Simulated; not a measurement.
**GaAs2: a trial structure relaxed**

Aim: relax GaAs2 from this start, Fe2P type (P-62m, No. 189), and see where it ends.

Computed with an electronic-structure code (DFT PBE, scalar-relativistic, plane waves, PAW, unless a step's input says otherwise).

## Step 1: The structure to begin with

The structure is hexagonal, space group P-62m (No. 189). Conventional cell: a = 6.716 Å, b = 6.716 Å, c = 3.928 Å, α = 90.00°, β = 90.00°, γ = 120.00°. Ga (site symmetry -6) has 9 As at 2.54 to 2.82 Å as nearest neighbours. Ga (site symmetry -62m) is surrounded by 9 As at 2.61 to 2.76 Å. As (site symmetry m2m) has 4 Ga at 2.54 to 2.61 Å as nearest neighbours. As (site symmetry m2m) is surrounded by 5 Ga at 2.76 to 2.82 Å.

Coordinates:

```xyz
9
Lattice="6.7161 0.0000 0.0000 -3.3580 5.8163 0.0000 0.0000 0.0000 3.9277" Properties=species:S:1:pos:R:3 pbc="T T T"
Ga    0.0000    3.8775    0.0000
Ga    3.3580    1.9388    0.0000
Ga    0.0000    0.0000    1.9639
As    1.7194    0.0000    0.0000
As    2.4984    4.3273    0.0000
As   -0.8597    1.4890    0.0000
As    3.9558    0.0000    1.9639
As    1.3801    2.3905    1.9639
As   -1.9779    3.4258    1.9639
```

## Step 2: Probe: one point at the start

The input, input.yaml:

```yaml
crystal:
  lattice:
    - [6.7160822366, 0.0, 0.0]
    - [-3.3580411183, 5.8162978308, 0.0]
    - [0.0, 0.0, 3.9277142853]
  atoms:
    - { symbol: Ga, position: [0.3333333333, 0.6666666667, 0.0] }
    - { symbol: Ga, position: [0.6666666667, 0.3333333333, 0.0] }
    - { symbol: Ga, position: [0.0, 0.0, 0.5] }
    - { symbol: As, position: [0.256005, 0.0, 0.0] }
    - { symbol: As, position: [0.743995, 0.743995, 0.0] }
    - { symbol: As, position: [0.0, 0.256005, 0.0] }
    - { symbol: As, position: [0.589005, 0.0, 0.5] }
    - { symbol: As, position: [0.410995, 0.410995, 0.5] }
    - { symbol: As, position: [0.0, 0.589005, 0.5] }
basis:
  ecutwfc: 420
kpoints:
  mp_grid: { grid: [3, 3, 4] }
hamiltonian:
  xc: pbe
scf:
  occupations: { method: gaussian, width: 0.1 }
  lower_state_search: "off"
output:
  forces: true
  stress: true
  eigenvalues: true
```

On the command line:

```sh
dft run input.yaml --threads 1 --pin off --max-ram 2560MiB --backend cpu --events-out ev --progress --plain --runs-dir out
```

The program printed, shortened:

```text
Warning: RAYON_NUM_THREADS=1 ignored (pool sized by the plan → 1); use --threads N
[...]
Pseudopotentials: kind: paw
Pseudopotential: Ga, paw, valence charge 13, recommended cutoff 420 eV (normal), Ga.paw
Pseudopotential: As, paw, valence charge 15, recommended cutoff 420 eV (normal), As.paw
Functional definition: PBE
[...]
Crystal: 9 atoms, lattice volume = 153.427 Å³
Basis set: ecut = 420 eV, 3013 PW (Γ), exchange–correlation on 90×90×54 points (8 copies of the dense FFT grid, shifted against one another)
Bands: 78, of which v1, the nominal top of the filled ones, is band 65 counted from 1 (64 counted from 0)
Symmetry: 12 space group operations
Space group: P-62m (ITA 189), of the structure as read, at distance tolerance 5.4e-5 Å
[...]
Entropy (-TS):   -0.031158 eV (-3.462 meV/atom)
Fermi energy:    13.513766 eV
[...]
--- Forces (eV/Å), atoms counted from 1 ---
  atom   1  Ga     0.00000000    -0.00000000     0.00000000
  atom   2  Ga     0.00000000     0.00000000    -0.00000000
  atom   3  Ga    -0.00000000     0.00000000     0.00000000
  atom   4  As     0.84192873     0.00000000    -0.00000000
  atom   5  As    -0.42096437    -0.72913167     0.00000000
  atom   6  As    -0.42096437     0.72913167     0.00000000
  atom   7  As    -0.12349478    -0.00000000     0.00000000
  atom   8  As     0.06174739     0.10694962     0.00000000
[...]
--- Stress (GPa, compression-positive) ---
       16.458813      -0.000000      -0.000000
       -0.000000      16.458813       0.000000
       -0.000000       0.000000       8.031144
  P = ⅓ Tr σ = 13.6496 GPa (136.496 kbar)
--- Band table (eV; the first three rows and the last of 9) ---
[...]
```

Wall time 5 s (1 thread of Intel Xeon 6975P-C (Granite Rapids), shared host); peak memory 0.43 GiB.

From the probe: pressure 13.6 GPa, largest force 0.84 eV/Å, gap on this mesh none (metal). With stress or forces this large, a rough relaxation on a coarse mesh goes ahead of the careful one.

## Step 3: A loose first relaxation

input.yaml: that of step 2 with these lines changed.

```diff
@@ -28 +28,6 @@
   eigenvalues: true
+relax:
+  adjacent_minimum: "off"
+  f_tol: 0.04
+  max_steps: 70
+  cell: { stress_tol: 0.4 }
```

On the command line:

```sh
dft run input.yaml --threads 1 --pin off --max-ram 2560MiB --backend cpu --events-out ev --progress --plain --runs-dir out
```

The program printed:

```text
Warning: RAYON_NUM_THREADS=1 ignored (pool sized by the plan → 1); use --threads N
Engine: dft, x86_64-unknown-linux-gnu
Pseudopotentials: kind: paw
Pseudopotential: Ga, paw, valence charge 13, recommended cutoff 420 eV (normal), Ga.paw
Pseudopotential: As, paw, valence charge 15, recommended cutoff 420 eV (normal), As.paw
Functional definition: PBE
  parameter kappa = 0.804
  parameter beta = 0.06672455060314922
  exchange = pbe_x(kappa = kappa, mu = beta*pi^2/3)
  correlation = pbe_c(beta = beta)
Crystal: 9 atoms, lattice volume = 153.427 Å³
Basis set: ecut = 420 eV, 3013 PW (Γ), exchange–correlation on 90×90×54 points (8 copies of the dense FFT grid, shifted against one another)
Bands: 78, of which v1, the nominal top of the filled ones, is band 65 counted from 1 (64 counted from 0)
Symmetry: 12 space group operations
Space group: P-62m (ITA 189), of the structure as read, at distance tolerance 5.4e-5 Å
k-points: 9 of 36 (time reversal used)
Non-local potential: Ga, projectors of the file, l = 0: 2, l = 1: 2, l = 2: 3, l = 3: 1
Non-local potential: As, projectors of the file, l = 0: 2, l = 1: 2, l = 2: 3, l = 3: 1
PAW form: soft (Blöchl's): semilocal exchange-correlation on the pseudo side does not see the compensation charge
PAW one-centre angular grid: Ga, 590 points (default); XC on 64 Gauss nodes
PAW one-centre angular grid: As, 590 points (default); XC on 64 Gauss nodes
Initial density: superposition of atomic densities (neutral atoms: chi_scale 0, normalization atom), corrected by the library's trained network
Initial wavefunctions: pseudopotential atomic-orbital guess
Functional: x = pbe(κ = 0.804, μ = 0.2195149727645171), c = pbe(β = 0.06672455060314922)
SCF iter   1: F=—  HF=-40482.009937 eV  |F-HF|=—  |Δ(HF+E_count)|=         —  Δρ=2.91e-3  dr2=1.72e-2  ethr=1.77e-3  ⟨swp⟩=5.3  Hψ=2414  notcnv=0  defer=3
preconditioner: auto → Resta (q_TF=auto, 2.651 Å⁻¹)  ε∞=4.4  [insulator: Δε(μ)=0.142 eV  Ē_g=13.418 eV  σ=0.100 eV  W_gap=0.52  n_scr=44 (ndim 8)  ℏωp=24.9 eV  f_vac=0.000  D(μ)=6.25/eV (n_scr^D=56)  ε∞_Penn≈4.4]
SCF iter   2: F=—  HF=-40482.004127 eV  |F-HF|=—  |Δ(HF+E_count)|=   5.81e-3  Δρ=1.80e-3  dr2=4.56e-3  ethr=1.33e-5  ⟨swp⟩=2.9  Hψ=1476  notcnv=0  defer=8
preconditioner: auto → Kerker (q_TF=auto, 2.651 Å⁻¹)  [metal: Δε(μ)=0.135 eV  Ē_g=13.393 eV  σ=0.100 eV  W_gap=0.50  n_scr=44 (ndim 8)  ℏωp=24.9 eV  f_vac=0.000  D(μ)=6.26/eV (n_scr^D=56)]
SCF iter   3: F=—  HF=-40482.003657 eV  |F-HF|=—  |Δ(HF+E_count)|=   4.70e-4  Δρ=7.45e-4  dr2=1.03e-3  ethr=3.53e-6  ⟨swp⟩=2.0  Hψ=955  notcnv=0  defer=8
SCF iter   4: F=—  HF=-40482.003162 eV  |F-HF|=—  |Δ(HF+E_count)|=   4.95e-4  Δρ=2.01e-4  dr2=9.69e-5  ethr=8.02e-7  ⟨swp⟩=2.0  Hψ=970  notcnv=0  defer=8
SCF iter   5: F=—  HF=-40482.003165 eV  |F-HF|=—  |Δ(HF+E_count)|=   3.32e-6  Δρ=7.89e-5  dr2=2.09e-5  ethr=7.51e-8  ⟨swp⟩=2.0  Hψ=1239  notcnv=0  defer=8
SCF iter   6: F=—  HF=-40482.003161 eV  |F-HF|=—  |Δ(HF+E_count)|=   3.95e-6  Δρ=4.74e-5  dr2=3.93e-6  ethr=1.62e-8  ⟨swp⟩=2.0  Hψ=1104  notcnv=0  defer=8
SCF iter   7: F=—  HF=-40482.003160 eV  |F-HF|=—  |Δ(HF+E_count)|=   1.81e-6  Δρ=1.35e-5  dr2=2.89e-7  ethr=3.05e-9  ⟨swp⟩=2.0  Hψ=969  notcnv=0  defer=8
SCF iter   8: F=-40482.003160 eV  HF=-40482.003160 eV  |F-HF|=7.37e-8  |Δ(HF+E_count)|=  1.89e-10  Δρ=3.66e-6  dr2=2.90e-8  ethr=7.75e-11  ⟨swp⟩=8.2  Hψ=3107  notcnv=0
SCF 1 converged in 8 iterations: F = -40482.003160 eV  dr2 = 2.90e-8
relax step   1: F+E_penalty+E_count = -40482.00315953 eV  Δ(F+E_penalty+E_count) = +0.000e0 eV  max|allowed force component| = 8.419e-1 eV/Å  Δτ_max = 0.0000 Å  P = +13.650 GPa  Ω = 153.427 Å³  (8 SCF iters, dr2 threshold 1.00e-7 eV, accepted)
[... from here on, the SCF cycles and remarks between the steps are left out ...]
relax step   2: F+E_penalty+E_count = -40483.12610217 eV  Δ(F+E_penalty+E_count) = -1.123e0 eV  max|allowed force component| = 4.017e-1 eV/Å  Δτ_max = 0.0793 Å  P = +2.287 GPa  Ω = 170.787 Å³  energy of the carried Pulay correction = -4.500e-3 eV  (7 SCF iters, dr2 threshold 9.00e-7 eV, accepted)
relax step   3: F+E_penalty+E_count = -40483.34274719 eV  Δ(F+E_penalty+E_count) = -2.166e-1 eV  max|allowed force component| = 1.345e-1 eV/Å  Δτ_max = 0.1005 Å  P = +0.924 GPa  Ω = 173.315 Å³  energy of the carried Pulay correction = -5.116e-3 eV  (6 SCF iters, dr2 threshold 9.00e-7 eV, accepted)
relax step   4: F+E_penalty+E_count = -40483.35815608 eV  Δ(F+E_penalty+E_count) = -1.541e-2 eV  max|allowed force component| = 1.173e-1 eV/Å  Δτ_max = 0.0134 Å  P = +0.169 GPa  Ω = 175.336 Å³  energy of the carried Pulay correction = -5.601e-3 eV  (5 SCF iters, dr2 threshold 9.00e-7 eV, accepted)
relax step   5: F+E_penalty+E_count = -40483.39208868 eV  Δ(F+E_penalty+E_count) = -3.393e-2 eV  max|allowed force component| = 1.368e-1 eV/Å  Δτ_max = 0.0498 Å  P = -0.757 GPa  Ω = 178.602 Å³  energy of the carried Pulay correction = -6.374e-3 eV  (6 SCF iters, dr2 threshold 8.60e-7 eV, accepted)
relax step   6: F+E_penalty+E_count = -40483.46553095 eV  Δ(F+E_penalty+E_count) = -7.344e-2 eV  max|allowed force component| = 3.733e-1 eV/Å  Δτ_max = 0.0887 Å  P = -0.550 GPa  Ω = 181.876 Å³  energy of the carried Pulay correction = -7.133e-3 eV  (8 SCF iters, dr2 threshold 9.00e-7 eV, accepted)
relax step   7: F+E_penalty+E_count = -40483.58620871 eV  Δ(F+E_penalty+E_count) = -1.207e-1 eV  max|allowed force component| = 5.975e-1 eV/Å  Δτ_max = 0.1944 Å  P = +2.563 GPa  Ω = 187.752 Å³  energy of the carried Pulay correction = -8.459e-3 eV  (8 SCF iters, dr2 threshold 9.00e-7 eV, accepted)
relax step   8: F+E_penalty+E_count = -40483.62942654 eV  Δ(F+E_penalty+E_count) = -4.322e-2 eV  max|allowed force component| = 3.637e-1 eV/Å  Δτ_max = 0.1061 Å  P = -0.179 GPa  Ω = 184.531 Å³  energy of the carried Pulay correction = -7.737e-3 eV  (7 SCF iters, dr2 threshold 9.00e-7 eV, accepted)
relax step   9: F+E_penalty+E_count = -40483.75825718 eV  Δ(F+E_penalty+E_count) = -1.288e-1 eV  max|allowed force component| = 1.148e-1 eV/Å  Δτ_max = 0.1998 Å  P = -1.366 GPa  Ω = 191.658 Å³  energy of the carried Pulay correction = -9.316e-3 eV  (8 SCF iters, dr2 threshold 9.00e-7 eV, accepted)
relax step  10: F+E_penalty+E_count = -40483.78467409 eV  Δ(F+E_penalty+E_count) = -2.642e-2 eV  max|allowed force component| = 2.295e-3 eV/Å  Δτ_max = 0.0686 Å  P = -0.826 GPa  Ω = 190.458 Å³  energy of the carried Pulay correction = -9.054e-3 eV  (7 SCF iters, dr2 threshold 9.00e-7 eV, accepted)
relax step  11: F+E_penalty+E_count = -40483.79644880 eV  Δ(F+E_penalty+E_count) = -1.177e-2 eV  max|allowed force component| = 3.590e-2 eV/Å  Δτ_max = 0.0092 Å  P = -0.225 GPa  Ω = 187.832 Å³  energy of the carried Pulay correction = -8.477e-3 eV  (6 SCF iters, dr2 threshold 9.00e-7 eV, accepted)
relax step  12: F+E_penalty+E_count = -40483.86679690 eV  Δ(F+E_penalty+E_count) = -7.035e-2 eV  max|allowed force component| = 3.309e-2 eV/Å  Δτ_max = 0.0000 Å  P = +0.466 GPa  Ω = 187.832 Å³  stress off target by 7.09e-1 GPa  SCF on the basis re-selected at this cell (its energy is not comparable with the rows above)  (9 SCF iters)
relax step  13: F+E_penalty+E_count = -40483.87134433 eV  Δ(F+E_penalty+E_count) = -4.547e-3 eV  max|allowed force component| = 7.135e-2 eV/Å  Δτ_max = 0.0065 Å  P = -0.090 GPa  Ω = 189.942 Å³  energy of the carried Pulay correction = -4.493e-4 eV  (5 SCF iters, dr2 threshold 9.00e-7 eV, accepted)
relax step  14: F+E_penalty+E_count = -40483.87571199 eV  Δ(F+E_penalty+E_count) = -4.368e-3 eV  max|allowed force component| = 3.320e-2 eV/Å  Δτ_max = 0.0204 Å  P = +0.038 GPa  Ω = 191.756 Å³  energy of the carried Pulay correction = -8.635e-4 eV  (6 SCF iters, dr2 threshold 3.18e-7 eV, accepted)
relax step  15: F+E_penalty+E_count = -40483.87294556 eV  Δ(F+E_penalty+E_count) = +2.766e-3 eV  max|allowed force component| = 9.446e-2 eV/Å  Δτ_max = 0.0571 Å  P = +0.090 GPa  Ω = 196.839 Å³  energy of the carried Pulay correction = -2.192e-3 eV  (8 SCF iters, rejected (line search))
relax step  16: F+E_penalty+E_count = -40483.87762322 eV  Δ(F+E_penalty+E_count) = -1.911e-3 eV  max|allowed force component| = 1.505e-2 eV/Å  Δτ_max = 0.0195 Å  P = +0.019 GPa  Ω = 193.596 Å³  energy of the carried Pulay correction = -1.315e-3 eV  (10 SCF iters, accepted)
relax step  17: F+E_penalty+E_count = -40483.87870339 eV  Δ(F+E_penalty+E_count) = -1.080e-3 eV  max|allowed force component| = 1.500e-2 eV/Å  Δτ_max = 0.0000 Å  P = +0.010 GPa  Ω = 193.596 Å³  stress off target by 4.12e-2 GPa  SCF on the basis re-selected at this cell (its energy is not comparable with the rows above)  (5 SCF iters)
basis re-selected at this cell: Δ(F+E_penalty+E_count) = -1.080e-3 eV, ΔP = -0.009 GPa vs the last step (what re-selecting the basis moved, of the pressure what is left beyond the Pulay correction that the steps carried, after the strain that the cell walked since its last selection, with what the two solves' SCF thresholds leave and, on support functions, any second-order correction that the steps lacked; it is no measure of the basis error at this ecutwfc). This SCF's stress stands 4.12e-2 GPa from its target on what of the cell is left free (relax.cell.stress_tol is 4.00e-1 GPa) and its largest allowed force component is 1.50e-2 eV/Å (relax.f_tol is 4.00e-2 eV/Å): within both
SCF converged after 5 iterations
Free energy (F): -40483.878703 eV
Harris-Foulkes:  -40483.878703 eV  (|F-HF|=1.71e-8)
Internal energy: -40483.859473 eV  (E = F + TS)
E sigma→0 (E₀):  -40483.869088 eV
Entropy (-TS):   -0.019230 eV (-2.137 meV/atom)
Fermi energy:    9.645498 eV
--- Per-component energies (eV) ---
  E_band       = -1582.419369
  E_kinetic    = 954.754556
  E_local      = -15977.907399  (includes V_loc(G=0)·N_el)
  E_nonlocal   = -2756.162705
  E_hartree    = 8332.759781
  E_xc         = -680.824606
  E_vxc        = -646.088160  (∫ρ·V_xc dr)
  E_paw        = -16965.994091  (= ΣΔE_a)
  E_vpaw       = 177.468533  (= ΣTr[D̂ρ^β])
  E_aug_tail   = -0.000279  (compensation charges beyond the density's cutoff)
  E_ewald      = -13390.484730
  E_smearing   = -0.019230  (= −TS)
  E_closure    = -0.000000  (closes the sum)
  Σ components = -40483.878703   (vs F -40483.878703, Δ=0.00e0)
--- Forces (eV/Å), atoms counted from 1 ---
  atom   1  Ga     0.00000000     0.00000000     0.00000000
  atom   2  Ga     0.00000000     0.00000000    -0.00000000
  atom   3  Ga    -0.00000000    -0.00000000     0.00000000
  atom   4  As     0.01032688    -0.00000000    -0.00000000
  atom   5  As    -0.00516344    -0.00894334     0.00000000
  atom   6  As    -0.00516344     0.00894334    -0.00000000
  atom   7  As    -0.01499708     0.00000000     0.00000000
  atom   8  As     0.00749854     0.01298785    -0.00000000
  atom   9  As     0.00749854    -0.01298785     0.00000000
  max |Σ_I F_I| component: 8.67e-18 eV/Å
--- Stress (GPa, compression-positive) ---
        0.035819      -0.000000      -0.000000
       -0.000000       0.035819       0.000000
        0.000000       0.000000      -0.041212
  P = ⅓ Tr σ = 0.0101 GPa (0.101 kbar)
--- Band table (eV; the first three rows and the last of 9) ---
  k-point 0: bands = ["-26.4026", "-26.4023", "-26.4023", "-26.3716", "-26.3708", "-26.3708", "-26.3560", "-26.3560", "-26.3554", "-26.3481", "-26.3480", "-26.3480", "-26.3386", "-26.3383", "-26.3383", "-26.3120", "-26.3120", "-26.3120", "-26.2838", "-26.2838", "-26.2836", "-26.2703", "-26.2703", "-26.2703", "-26.2628", "-26.2628", "-26.2614", "-26.2472", "-26.2459", "-26.2459", "-5.4325", "-5.4283", "-5.4283", "-5.4136", "-5.4136", "-5.2480", "-5.2480", "-5.2246", "-5.2099", "-5.2099", "-5.2052", "-5.1838", "-5.1838", "-5.1778", "-5.1778", "-4.2938", "-3.1579", "-3.1579", "0.1492", "0.2895", "0.2895", "1.5281", "4.0654", "6.0204", "6.0204", "6.3245", "6.7945", "7.7796", "7.7796", "7.8831", "7.8831", "8.4825", "8.4825", "9.1065", "10.5416", "10.5416", "10.5423", "11.2707", "11.8783", "11.8783", "12.0752", "12.4003", "12.6272", "12.6272", "12.8971", "14.2823", "15.0190", "15.0190"]
[... 3 lines left out ...]
--- Relaxed structure (15 steps of the walk, 14 accepted, 2 SCFs on fresh bases) ---
  F+E_penalty+E_count = -40483.87870339 eV   max|allowed force component| = 1.500e-2 eV/Å   (the final SCF, on the basis selected at the relaxed cell)
  cell:  # Å, volume = 193.5955 Å³
    - [7.806503079754928, -2.0176838776707066e-17, -1.1965462596733615e-17]
    - [-3.903251539877464, 6.760629981789225, 5.9827312983668034e-18]
    - [-6.997668687751151e-18, -2.7297625018114082e-33, 3.668188297906403]
  atoms:
    - { symbol: Ga, position: [0.33333333333333337, 0.6666666666666669, -1.7581849810539967e-34] }
    - { symbol: Ga, position: [0.6666666666666667, 0.33333333333333337, 5.7777898331617076e-34] }
    - { symbol: Ga, position: [-1.2427913633451208e-18, 2.9825217456893053e-19, 0.5] }
    - { symbol: As, position: [0.28908610116760797, 2.982521745689315e-19, -1.0466827189949882e-18] }
    - { symbol: As, position: [0.7109138988323919, 0.710913898832392, 5.233413594974932e-19] }
    - { symbol: As, position: [5.551115123125783e-17, 0.2890861011676081, 5.233413594974948e-19] }
    - { symbol: As, position: [0.5207529902449459, 2.9825217456893053e-19, 0.5] }
    - { symbol: As, position: [0.47924700975505397, 0.47924700975505397, 0.5] }
    - { symbol: As, position: [1.1147049729548118e-16, 0.5207529902449461, 0.5] }
```

It took 1.9 min on 1 thread of Intel Xeon 6975P-C (Granite Rapids), shared host; peak memory 0.5 GiB.

The steps of the relaxation:

| step | energy from step 1 (eV/cell) | largest force component (eV/Å) | pressure (GPa) | volume (Å³) |
| --- | --- | --- | --- | --- |
| 1 | 0.0000 | 0.8419 | 13.65 | 153.43 |
| 2 | -1.1229 | 0.4017 | 2.29 | 170.79 |
| 3 | -1.3396 | 0.1345 | 0.92 | 173.32 |
| 4 | -1.3550 | 0.1173 | 0.17 | 175.34 |
| 5 | -1.3889 | 0.1368 | -0.76 | 178.60 |
| 6 | -1.4624 | 0.3733 | -0.55 | 181.88 |
| 7 | -1.5830 | 0.5975 | 2.56 | 187.75 |
| 8 | -1.6263 | 0.3637 | -0.18 | 184.53 |
| 9 | -1.7551 | 0.1148 | -1.37 | 191.66 |
| 10 | -1.7815 | 0.0023 | -0.83 | 190.46 |
| 11 | -1.7933 | 0.0359 | -0.22 | 187.83 |
| 12 | -1.8636 | 0.0331 | 0.47 | 187.83 |
| 13 | -1.8682 | 0.0714 | -0.09 | 189.94 |
| 14 | -1.8726 | 0.0332 | 0.04 | 191.76 |
| 15 | -1.8698 | 0.0945 | 0.09 | 196.84 |
| 16 | -1.8745 | 0.0150 | 0.02 | 193.60 |
| 17 | -1.8755 | 0.0150 | 0.01 | 193.60 |

Step 1 is the start. Steps 12, 17 each repeat the geometry before them on a plane-wave basis chosen anew, so the energy can jump there without any move. Step 15 was tried and not accepted.

|  | before | after | change |
| --- | --- | --- | --- |
| a (Å) | 6.716 | 7.807 | +16.2 % |
| b (Å) | 6.716 | 7.807 | +16.2 % |
| c (Å) | 3.928 | 3.668 | -6.6 % |
| volume (Å³/atom) | 17.05 | 21.51 | +26.2 % |
| shortest distance (Å) | 2.539 | 2.576 | +1.5 % |
| space group (0.01 Å) | P-62m | P-62m | same |

Forces and stress were held to the start's 12 operations: a distortion of lower symmetry was not tested.

[end of part 1 of 4]
